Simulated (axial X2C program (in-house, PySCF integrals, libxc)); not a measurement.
**PbC: bond curves with and without spin–orbit coupling**

What are the state, bond length, wavenumber and bond energy of PbC, and what does spin–orbit coupling change?

Method: all-electron X2C, Pb dyall-cv3z, C dyall-v3z; program: an in-house X2C program for linear molecules on PySCF integrals.

All values are calculated.

## 1. Input

The input, task.json:

```json
{"zs": [82, 6], "q": 0, "bas": ["dyall-cv3z", "dyall-v3z"], "levels": ["PBE0", "HF", "LDA"], "cc": true, "r0": 2.02, "thr": -1.0, "nmax": 90, "npts": 10, "nst": 2, "ntry": 6}
```

Keys: zs atomic numbers; q charge; bas basis sets; levels methods (HF also brings MP2); cc coupled cluster on or off; r0 starting distance in Å; thr threshold in hartree for freezing inner shells (an s shell follows its p shell); nmax most natural virtual spinors; npts points asked for on the curve; nst determinants followed; ntry starts of the search.

On the command line:

```sh
$ python so2c.py task.json out
```

Spin-free means the one-electron spin-free X2C Hamiltonian; two-component (2c) means X2C with spin–orbit coupling and atomic mean-field two-electron Coulomb and Gaunt terms. Basis: Pb dyall-cv3z contracted to [12s14p10d7f1g], C dyall-v3z contracted to [7s6p2d1f]; Gaussian nuclei, density fitting. Masses: Pb 207.977 u, C 12.000 u.

Notation: σ, π±, δ± give the projection m of an orbital's angular momentum (0, ±1, ±2), α and β its spin, Λ and M_S the sums; ω is the projection of a spinor's total angular momentum and Ω the sum. Logs are in hartree.

The results follow Hamiltonian by Hamiltonian and level by level.

## 2. State search with PBE0

PBE0 moves the distance from 2.020 Å to 2.112 Å and compares determinants there.

Spin-free determinants:

```csv
ΔE (eV),state,open shells
0.00,"M_S = 1, Λ = 1","beyond closed shells: σα, π+α, π+β, π-α"
0.16,"M_S = 1, Λ = 0","beyond closed shells: π+α, π-α"
0.39,"M_S = 0, Λ = 1","beyond closed shells: σβ, π+α, π+β, π-α"
0.91,"M_S = 0, Λ = 0","beyond closed shells: π+β, π-α"
0.91,"M_S = 0, Λ = 2","beyond closed shells: π+α, π+β"
0.99,"M_S = 2, Λ = 1","beyond closed shells: σα, 2 × π+α, π-α"
1.54,"M_S = 0, Λ = 0",closed shell
```

Two-component determinants:

| ΔE (eV) | state | open shells |
| --- | --- | --- |
| 0.00 | Ω = 2 | excess of +ω over −ω: ω = 1/2, ω = 3/2 |
| 0.05 | Ω = 1 | excess of +ω over −ω: ω = -1/2, ω = 3/2 |
| 0.69 | Ω = 0 | closed shell |
| 0.79 | Ω = 0 | closed shell |
| 1.00 | Ω = 1 | excess of +ω over −ω: 2 × ω = 1/2 |
| 1.75 | Ω = 3 | excess of +ω over −ω: 2 × ω = 3/2 |
| 2.36 | Ω = 1 | excess of +ω over −ω: 2 × ω = 1/2 |

## 3. PBE0, spin-free

State followed: M_S = 1, Λ = 1 (beyond closed shells: σα, π+α, π+β, π-α). The scan is laid around 2.112 Å, a first estimate of the minimum, and this SCF restarts from the orbitals of the search.

The SCF at the reference distance of 2.112 Å:

```text
spin-free X2C-1e  PBE0
basis functions 204  fitting functions 1115  grid points 5079
iter        total energy     max residual
   1     -20923.904753717     2.03e-05
   2     -20923.904753722     1.62e-05
converged
one-electron -28868.57398930  Coulomb 8221.56856847  exact exchange -98.53247519  xc functional -301.64109434  nuclear repulsion 123.27423663
```

Along the bond, energies from the lowest point:

```
R (Å)  E (eV)  μ (D)  HOMO (eV)  LUMO (eV)  iterations
1.837  0.6675  -2.47      -5.78      -3.86          38
1.922  0.2478  -2.67      -5.56      -3.73          30
1.985  0.0817  -2.79      -5.42      -3.65          25
2.049  0.0075  -2.90      -5.30      -3.59          22
2.112  0.0000  -2.99      -5.21      -3.54           2
2.186  0.0505  -3.11      -5.14      -3.49          21
2.260  0.1447  -3.23      -5.10      -3.47          16
2.355  0.3070  -3.43      -5.08      -3.46          17
2.471  0.5407  -3.72      -5.10      -3.46          16
2.640  0.9072  -4.19      -5.17      -3.51          16
```

Dipoles are positive if C is the positive end.

Outer orbitals at the reference distance:

```tsv
symmetry	occupied	ε (eV)	atomic character
σα	yes	-24.09	95% Pb d, 2% C s
σβ	yes	-23.87	97% Pb d
δ+β	yes	-23.78	100% Pb d
δ-β	yes	-23.73	100% Pb d
π-α	yes	-23.70	99% Pb d
π+α	yes	-23.70	99% Pb d
δ+α	yes	-23.70	100% Pb d
δ-α	yes	-23.70	100% Pb d
π+β	yes	-23.66	99% Pb d
π-β	yes	-23.62	100% Pb d
σα	yes	-17.17	56% C s, 25% Pb s, 7% Pb p
σβ	yes	-15.30	51% Pb s, 34% C s, 8% C p
σα	yes	-12.41	50% Pb s, 19% C p, 19% C s
σβ	yes	-10.60	36% C s, 31% Pb s, 22% Pb p
σα	yes	-7.15	57% C p, 29% Pb p, 10% Pb s
π+α	yes	-6.79	76% C p, 20% Pb p, 3% Pb d
π-α	yes	-6.79	76% C p, 20% Pb p, 3% Pb d
π+β	yes	-5.21	70% Pb p, 28% C p
π-β	no	-3.54	73% Pb p, 26% C p
σβ	no	-2.91	52% C p, 30% Pb p, 8% C s
π-α	no	-2.02	76% Pb p, 17% C p, 5% Pb d
π+α	no	-2.02	76% Pb p, 17% C p, 5% Pb d
```

PBE0 fields in the half plane through the axis: z from -2.4 to 4.5 Å across, distance from the axis 0.15 to 2.25 Å upwards; Pb lies at z = 0 and C at z = 2.112 Å; the ELF is damped to zero where the density is low.

log10 density (e/bohr³). Ten even steps from '0' (-4.95 ) to '9' (1.93 ):
```
111222233332222222111000
112233333333333332221100
122333444443333333322110
223334444444444444332211
223344555554445544433211
233445566655555555443221
233455677765556665543321
234456789876566865543321
```

ELF. Ten even steps from '0' (0.00 ) to '9' (0.97 ):
```
000012222221111100000000
000123443322222221100000
001345544332234443210000
013555444333356666431000
024665433322467887753100
135654345432478898874200
246654565642487479885200
256654634362470908986310
```

Re = 2.088 Å, ωe = 567 cm⁻¹, ωexe = 3.95 cm⁻¹, Be = 0.3408 cm⁻¹, De = 2.83 eV, μ = -2.96 D. ⟨S²⟩ = 2.27 against 2.00 for a pure state, so this determinant mixes spins.

## 4. HF, spin-free

The SCF at the reference distance of 2.112 Å:

```text
spin-free X2C-1e  HF
basis functions 204  fitting functions 1115  grid points 5079
iter        total energy     max residual
   1     -20917.861084946     6.27e-01
   2     -20917.905006236     1.70e-02
   3     -20917.912657494     7.97e-02
   4     -20917.916942090     6.45e-02
   5     -20917.918503700     1.41e-02
   6     -20917.918916878     8.87e-03
   7     -20917.918961277     3.76e-03
   8     -20917.918984670     1.41e-03
   9     -20917.918988802     1.18e-03
  10     -20917.918989869     2.30e-04
  11     -20917.918989982     5.47e-05
  12     -20917.918989993     3.43e-05
  13     -20917.918989995     2.50e-06
converged
one-electron -28869.38231333  Coulomb 8222.57055497  exact exchange -394.38146826  xc functional 0.00000000  nuclear repulsion 123.27423663
```

Re = 2.196 Å, ωe = 512 cm⁻¹, ωexe = 2.77 cm⁻¹, Be = 0.3081 cm⁻¹, De = 1.36 eV, μ = -2.76 D. ⟨S²⟩ = 2.81 against 2.00 for a pure state, so this determinant mixes spins.

## 5. LDA, spin-free

The SCF at the reference distance of 2.112 Å:

```text
spin-free X2C-1e  LDA
basis functions 204  fitting functions 1115  grid points 5079
iter        total energy     max residual
   1     -20911.333004047     2.77e+00
   2     -20911.352288164     2.86e-02
   3     -20911.353772209     3.97e-01
   4     -20911.354638176     9.31e-02
   5     -20911.355224513     1.14e-01
   6     -20911.355330851     7.07e-03
   7     -20911.355341856     2.02e-02
   8     -20911.355349219     4.83e-04
   9     -20911.355349452     1.03e-03
  10     -20911.355349528     1.47e-04
  11     -20911.355349530     6.65e-06
converged
one-electron -28866.53280362  Coulomb 8219.32829239  exact exchange 0.00000000  xc functional -387.42507493  nuclear repulsion 123.27423663
```

Re = 2.056 Å, ωe = 632 cm⁻¹, ωexe = 3.75 cm⁻¹, Be = 0.3517 cm⁻¹, De = 3.98 eV, μ = -2.84 D.

## 6. Correlated methods, spin-free

Correlated methods: 8 electrons correlated (frozen shells, counted by type: Pb 5 s, 4 p, 3 d, 1 f; C 1 s), 238 virtual spinors in MP2, 90 natural virtuals in coupled cluster.

Output of the correlated part at 2.112 Å:

```text
correlated 8  virtual 238  natural virtual 90  E(MP2) -0.141140715  MP2 remainder -0.003838581
iter   CCSD correlation   residual
   1     -0.153655125   1.18e-01
   2     -0.161152441   6.61e-02
   3     -0.164409673   4.45e-02
   4     -0.167638680   3.25e-02
   5     -0.169152333   1.70e-02
   6     -0.169488282   7.97e-03
   7     -0.169570006   4.34e-03
   8     -0.169553668   2.23e-03
   9     -0.169572129   1.22e-03
  10     -0.169578835   6.04e-04
  11     -0.169586796   2.74e-04
  12     -0.169585811   1.33e-04
  13     -0.169587494   7.45e-05
  14     -0.169589087   3.87e-05
  15     -0.169590913   2.27e-05
  16     -0.169591782   1.02e-05
  17     -0.169592085   4.58e-06
  18     -0.169592274   2.47e-06
  19     -0.169592273   1.29e-06
(T) -0.009440275  T1 0.1012  D1 0.2064  max T2 0.109
```

T1 in the output is the amplitude norm over the root of the electron number; divide by √2 for the Lee–Taylor value.

MP2: No constants are quoted: the reference is strongly spin-contaminated.

CCSD: Re = 2.121 Å, ωe = 553 cm⁻¹, ωexe = 3.75 cm⁻¹, Be = 0.3304 cm⁻¹, De = 2.31 eV. T1 at Re = 0.071 (Lee–Taylor, the printed value over √2).

CCSD(T): Re = 2.111 Å, ωe = 570 cm⁻¹, ωexe = 4.36 cm⁻¹, Be = 0.3334 cm⁻¹, De = 2.49 eV. T1 at Re = 0.072 (Lee–Taylor, the printed value over √2).

## 7. A higher determinant, spin-free

State: M_S = 1, Λ = 0 (beyond closed shells: π+α, π-α).

Output at the reference distance:

```text
spin-free X2C-1e  PBE0
basis functions 204  fitting functions 1115  grid points 5079
iter        total energy     max residual
   1     -20923.898704490     2.85e-05
   2     -20923.898704505     2.23e-05
   3     -20923.898704506     2.37e-05
   4     -20923.898704511     5.51e-06
converged
one-electron -28868.50893870  Coulomb 8221.51568148  exact exchange -98.53089757  xc functional -301.64878635  nuclear repulsion 123.27423663
```

```
R (Å)  E above the lowest PBE0 point (eV)
1.837                               1.399
1.922                               0.752
1.985                               0.447
2.049                               0.259
2.112                               0.165
2.186                               0.145
2.260                               0.200
2.355                               0.348
2.471                               0.606
```

Re = 2.166 Å, ωe = 592 cm⁻¹, ωexe = 2.4 cm⁻¹, Be = 0.3169 cm⁻¹, μ = -3.57 D. Te = 0.15 eV.

## 8. The spin-free curves together

Energy (eV) of the followed determinant, spin-free, from each level's lowest point:

```
R (Å)   PBE0     HF  MP2 (spin-contaminated)   CCSD  CCSD(T)    LDA
1.837  0.667  1.213                    0.957    n/a      n/a  0.562
1.922  0.248  0.618                    0.454  0.360    0.343  0.183
1.985  0.082  0.331                    0.221  0.148    0.135  0.045
2.049  0.008  0.147                    0.080  0.037    0.030  0.000
2.112  0.000  0.043                    0.011  0.000    0.000  0.024
2.186  0.051  0.000                    0.000  0.024    0.033  0.115
2.260  0.145  0.020                    0.044  0.098    0.116  0.253
2.355  0.307  0.110                    0.160  0.242    0.269  0.473
2.471  0.541  0.284                    0.359    n/a      n/a  0.770
2.640  0.907  0.596                    0.711    n/a      n/a  1.208
```

## 9. PBE0, 2c

State followed: Ω = 2 (excess of +ω over −ω: ω = 1/2, ω = 3/2). The scan is laid around 2.112 Å, a first estimate of the minimum, and this SCF restarts from the orbitals of the search.

Output at 2.112 Å:

```text
two-component X2C + atomic mean field  PBE0
basis functions 204  fitting functions 1115  grid points 5079
iter        total energy     max residual
   1     -20929.965189988     9.77e-06
   2     -20929.965189988     1.16e-06
converged
one-electron -28852.83314741  Coulomb 8220.03755790  exact exchange -98.53026941  xc functional -301.71864504  nuclear repulsion 123.27423663  atomic mean-field constant -20.19492266
```

Along the bond, energies from the lowest point:

```
R (Å)  E (eV)  μ (D)  HOMO (eV)  LUMO (eV)  iterations
1.837  0.7035  -2.28      -5.89      -3.56          43
1.922  0.2823  -2.43      -5.74      -3.41          33
1.985  0.1085  -2.54      -5.64      -3.31          26
2.049  0.0223  -2.64      -5.55      -3.22          23
2.112  0.0000  -2.74      -5.48      -3.14           2
2.186  0.0315  -2.87      -5.42      -3.11          23
2.260  0.1059  -3.02      -5.39      -3.15          18
2.355  0.2424  -3.24      -5.38      -3.20          19
2.471  0.4447  -3.54      -5.40      -3.28          17
2.640  0.7660  -3.96      -5.43      -3.41          18
```

Dipoles are positive if C is the positive end.

Outer spinors at the reference distance:

```csv
ω,occupied,ε (eV),atomic character,λ mixture
1/2,yes,-25.05,98% Pb d,"52% π, 48% σ"
-1/2,yes,-24.98,99% Pb d,"56% π, 44% σ"
3/2,yes,-24.98,100% Pb d,"81% δ, 19% π"
-3/2,yes,-24.89,100% Pb d,"80% δ, 20% π"
1/2,yes,-22.64,"96% Pb d, 2% C s","52% σ, 48% π"
-1/2,yes,-22.50,98% Pb d,"56% σ, 44% π"
-5/2,yes,-22.39,100% Pb d,100% δ
3/2,yes,-22.38,99% Pb d,"81% π, 19% δ"
5/2,yes,-22.33,100% Pb d,100% δ
-3/2,yes,-22.31,100% Pb d,"80% π, 20% δ"
1/2,yes,-17.13,"57% C s, 23% Pb s, 8% Pb d",100% σ
-1/2,yes,-15.22,"49% Pb s, 35% C s, 8% C p",100% σ
1/2,yes,-12.24,"51% Pb s, 21% C p, 17% C s",100% σ
-1/2,yes,-10.57,"35% C s, 32% Pb s, 21% Pb p",100% σ
1/2,yes,-7.25,"52% C p, 35% Pb p, 10% Pb s","93% σ, 7% π"
-1/2,yes,-6.92,"69% C p, 26% Pb p, 3% Pb d","96% π, 4% σ"
3/2,yes,-6.84,"81% C p, 13% Pb p, 3% Pb d",100% π
1/2,yes,-5.48,"68% Pb p, 28% C p","92% π, 8% σ"
-3/2,no,-3.14,"65% Pb p, 33% C p",100% π
-1/2,no,-3.07,"52% C p, 32% Pb p, 7% C s","79% σ, 21% π"
-1/2,no,-2.10,"67% Pb p, 24% C p, 4% Pb d","82% π, 18% σ"
3/2,no,-1.57,"82% Pb p, 12% C p, 4% Pb d",100% π
```

PBE0 fields in the half plane through the axis: z from -2.4 to 4.5 Å across, distance from the axis 0.15 to 2.25 Å upwards; Pb lies at z = 0 and C at z = 2.112 Å; the ELF is damped to zero where the density is low.

log10 density (e/bohr³). Ten even steps from '0' (-4.95 ) to '9' (1.93 ):
```
111222233322222222111000
112223333333333322221100
122333444443333333322110
223334444444444443332211
223344555554444544433211
233445566655555555443221
233455677765556665543321
233456789876566865543321
```

ELF. Ten even steps from ' ' (0.00 ) to '@' (0.97 ):
```
        ..::::::::::..........                  
      ..----======--::::..::::::::....          
    ..--==++++++====--::::--======--::..        
  ..--++++++++====--------==********==--..      
  ::==****++==--------::==**##%%%%%%##++--..    
..--++**++======++==--::==##%%%%@@%%%%##==::    
::==****++==++**++**==::==%%##==##@@@@%%**--    
::++****++==**--==--**::==%%  @@  %%@@%%**--..  
```

Re = 2.107 Å, ωe = 530 cm⁻¹, ωexe = 3.66 cm⁻¹, Be = 0.3346 cm⁻¹, De = 2.08 eV, μ = -2.73 D.

## 10. HF, 2c

Output at 2.112 Å:

```text
two-component X2C + atomic mean field  HF
basis functions 204  fitting functions 1115  grid points 5079
iter        total energy     max residual
   1     -20923.837353189     1.04e+00
   2     -20923.881129965     1.58e-02
   3     -20923.887837195     1.20e-01
   4     -20923.891261584     8.31e-02
   5     -20923.892516738     1.20e-02
   6     -20923.892920106     1.72e-02
   7     -20923.892994578     8.23e-03
   8     -20923.893040457     2.69e-03
   9     -20923.893054067     3.50e-03
  10     -20923.893066201     1.79e-03
  11     -20923.893074995     6.43e-04
  12     -20923.893080396     1.44e-03
  13     -20923.893082371     7.58e-04
  14     -20923.893082848     7.13e-05
  15     -20923.893082957     1.32e-04
  16     -20923.893082985     8.77e-05
  17     -20923.893082990     1.64e-05
  18     -20923.893082991     6.89e-06
  19     -20923.893082991     6.99e-06
  20     -20923.893082991     1.80e-06
converged
one-electron -28853.65668226  Coulomb 8221.04925202  exact exchange -394.36496672  xc functional 0.00000000  nuclear repulsion 123.27423663  atomic mean-field constant -20.19492266
```

Re = 2.203 Å, ωe = 498 cm⁻¹, ωexe = 2.75 cm⁻¹, Be = 0.3062 cm⁻¹, De = 0.956 eV, μ = -2.78 D.

## 11. LDA, 2c

The SCF at the reference distance of 2.112 Å:

```text
two-component X2C + atomic mean field  LDA
basis functions 204  fitting functions 1115  grid points 5079
iter        total energy     max residual
   1     -20917.434849528     2.76e+00
   2     -20917.454312323     2.85e-02
   3     -20917.455680276     3.11e-01
   4     -20917.456102602     8.32e-02
   5     -20917.456733513     8.39e-02
   6     -20917.456801063     6.32e-03
   7     -20917.456817259     2.44e-02
   8     -20917.456825420     3.12e-04
   9     -20917.456825866     1.70e-03
  10     -20917.456825982     1.86e-05
  11     -20917.456825990     7.51e-05
  12     -20917.456825991     7.23e-06
converged
one-electron -28850.72516090  Coulomb 8217.73098329  exact exchange 0.00000000  xc functional -387.54196235  nuclear repulsion 123.27423663  atomic mean-field constant -20.19492266
```

Re = 2.066 Å, ωe = 596 cm⁻¹, ωexe = 4.26 cm⁻¹, Be = 0.3481 cm⁻¹, De = 3.01 eV, μ = -2.63 D.

## 12. MP2 and beyond, 2c

Correlated methods: 8 electrons correlated (frozen shells, counted by type: Pb 5 s, 4 p, 3 d, 1 f; C 1 s), 238 virtual spinors in MP2, 90 natural virtuals in coupled cluster.

Output of the correlated part at 2.112 Å:

```text
correlated 8  virtual 238  natural virtual 90  E(MP2) -0.139181765  MP2 remainder -0.003836108
iter   CCSD correlation   residual
   1     -0.151754774   1.14e-01
   2     -0.159145453   6.22e-02
   3     -0.162062358   4.01e-02
   4     -0.164726354   2.80e-02
   5     -0.165746596   1.32e-02
   6     -0.165931414   5.87e-03
   7     -0.165986879   3.26e-03
   8     -0.165973554   1.82e-03
   9     -0.165992376   1.19e-03
  10     -0.166002206   7.56e-04
  11     -0.166012853   4.52e-04
  12     -0.166011294   2.64e-04
  13     -0.166013233   1.51e-04
  14     -0.166015721   8.29e-05
  15     -0.166018882   4.89e-05
  16     -0.166020402   2.32e-05
  17     -0.166020771   1.12e-05
  18     -0.166020931   6.77e-06
  19     -0.166020853   3.74e-06
  20     -0.166020863   2.43e-06
(T) -0.008480892  T1 0.0886  D1 0.1654  max T2 0.103
```

MP2: No constants are quoted: the reference is strongly spin-contaminated.

CCSD: Re = 2.144 Å, ωe = 520 cm⁻¹, ωexe = 3.09 cm⁻¹, Be = 0.3234 cm⁻¹, De = 1.48 eV. T1 at Re = 0.061 (Lee–Taylor, the printed value over √2).

CCSD(T): Re = 2.137 Å, ωe = 526 cm⁻¹, ωexe = 3.48 cm⁻¹, Be = 0.3255 cm⁻¹, De = 1.63 eV. T1 at Re = 0.061 (Lee–Taylor, the printed value over √2).

## 13. A higher determinant, 2c

State: Ω = 1 (excess of +ω over −ω: ω = -1/2, ω = 3/2).

Output at the reference distance:

```text
two-component X2C + atomic mean field  PBE0
basis functions 204  fitting functions 1115  grid points 5079
iter        total energy     max residual
   1     -20929.963454021     8.44e-05
   2     -20929.963454028     2.38e-05
   3     -20929.963454029     5.67e-05
   4     -20929.963454033     1.64e-05
converged
one-electron -28852.79852508  Coulomb 8219.99118980  exact exchange -98.52364520  xc functional -301.71178752  nuclear repulsion 123.27423663  atomic mean-field constant -20.19492266
```

```
R (Å)  E above the lowest PBE0 point (eV)
1.837                               0.849
1.922                               0.400
1.985                               0.202
2.049                               0.091
2.112                               0.047
2.186                               0.061
2.260                               0.125
2.355                               0.257
2.471                               0.434
```

Re = 2.132 Å, ωe = 532 cm⁻¹, Be = 0.3269 cm⁻¹, μ = -3.24 D. Te = 0.04 eV.

## 14. The 2c curves together

Energy (eV) of the followed determinant, 2c, from each level's lowest point:

```
R (Å)   PBE0     HF  MP2 (spin-contaminated)   CCSD  CCSD(T)    LDA
1.837  0.704  1.211                    0.999    n/a      n/a  0.568
1.922  0.282  0.623                    0.488  0.400    0.386  0.194
1.985  0.108  0.337                    0.248  0.178    0.168  0.053
2.049  0.022  0.153                    0.100  0.053    0.048  0.000
2.112  0.000  0.047                    0.022  0.000    0.000  0.012
2.186  0.032  0.000                    0.000  0.004    0.009  0.085
2.260  0.106  0.014                    0.033  0.058    0.068  0.200
2.355  0.242  0.095                    0.133  0.178    0.192  0.386
2.471  0.445  0.257                    0.314    n/a      n/a  0.637
2.640  0.766  0.554                    0.639    n/a      n/a  1.003
```

Time for the job: 3.3 min (1 thread of Arm Neoverse V1, shared host); peak memory 0.59 GiB.

## 15. What came out

Lowest determinant that the search found at its distance, spin-free: M_S = 1, Λ = 1 (beyond closed shells: σα, π+α, π+β, π-α).

Lowest determinant that the search found at its distance, 2c: Ω = 2 (excess of +ω over −ω: ω = 1/2, ω = 3/2).

```json
{"Hamiltonian": "spin-free", "level": "PBE0", "Re (Å)": "2.088", "ωe (cm⁻¹)": "567", "De (eV)": "2.83", "μ (D)": "-2.96"}
{"Hamiltonian": "spin-free", "level": "HF", "Re (Å)": "2.196", "ωe (cm⁻¹)": "512", "De (eV)": "1.36", "μ (D)": "-2.76"}
{"Hamiltonian": "spin-free", "level": "CCSD", "Re (Å)": "2.121", "ωe (cm⁻¹)": "553", "De (eV)": "2.31", "μ (D)": "n/a"}
{"Hamiltonian": "spin-free", "level": "CCSD(T)", "Re (Å)": "2.111", "ωe (cm⁻¹)": "570", "De (eV)": "2.49", "μ (D)": "n/a"}
{"Hamiltonian": "spin-free", "level": "LDA", "Re (Å)": "2.056", "ωe (cm⁻¹)": "632", "De (eV)": "3.98", "μ (D)": "-2.84"}
{"Hamiltonian": "2c", "level": "PBE0", "Re (Å)": "2.107", "ωe (cm⁻¹)": "530", "De (eV)": "2.08", "μ (D)": "-2.73"}
{"Hamiltonian": "2c", "level": "HF", "Re (Å)": "2.203", "ωe (cm⁻¹)": "498", "De (eV)": "0.956", "μ (D)": "-2.78"}
{"Hamiltonian": "2c", "level": "CCSD", "Re (Å)": "2.144", "ωe (cm⁻¹)": "520", "De (eV)": "1.48", "μ (D)": "n/a"}
{"Hamiltonian": "2c", "level": "CCSD(T)", "Re (Å)": "2.137", "ωe (cm⁻¹)": "526", "De (eV)": "1.63", "μ (D)": "n/a"}
{"Hamiltonian": "2c", "level": "LDA", "Re (Å)": "2.066", "ωe (cm⁻¹)": "596", "De (eV)": "3.01", "μ (D)": "-2.63"}
```

Dipoles are positive if C is the positive end. No constants: spin-free MP2 (the reference is strongly spin-contaminated); 2c MP2 (the reference is strongly spin-contaminated). Spin-free ⟨S²⟩ is off its pure value at PBE0 2.27, HF 2.81.

Time per point (s) on 1 thread of Arm Neoverse V1, shared host (2c runs; CCSD comes with the CCSD(T) run); the times are rough: PBE0 1.8, HF 1.7, CCSD(T) 5.2, LDA 0.51.

In words: At CCSD(T), going from spin-free to two-component changes Re by +25 mÅ, ωe by -7.8 %; at least one of these shifts is too large to ignore. De moves by -0.86 eV; both De rest on single-determinant atoms, which can miss part of an open shell's spin–orbit lowering.

De refers to Pb + C, each in the lowest determinant found, which need not be this curve's own limit. The state is a single determinant with fixed occupations, the lowest that a limited PBE0 search found. De is counted from the lowest determinant-based energies of the atoms at the same level, without counterpoise correction. Density functionals use the spin component along the axis (collinear). CCSD and (T) use frozen natural virtuals with an MP2 correction for the truncation. With several unpaired electrons one determinant need not be a pure state. The spin-free determinant is spin-contaminated at some levels. With the outer-core shells frozen, correlated bond lengths of heavy atoms tend to come out a few hundredths of an ångström too long. T1 at Re is 0.072 (Lee–Taylor), above the customary mark of 0.02.
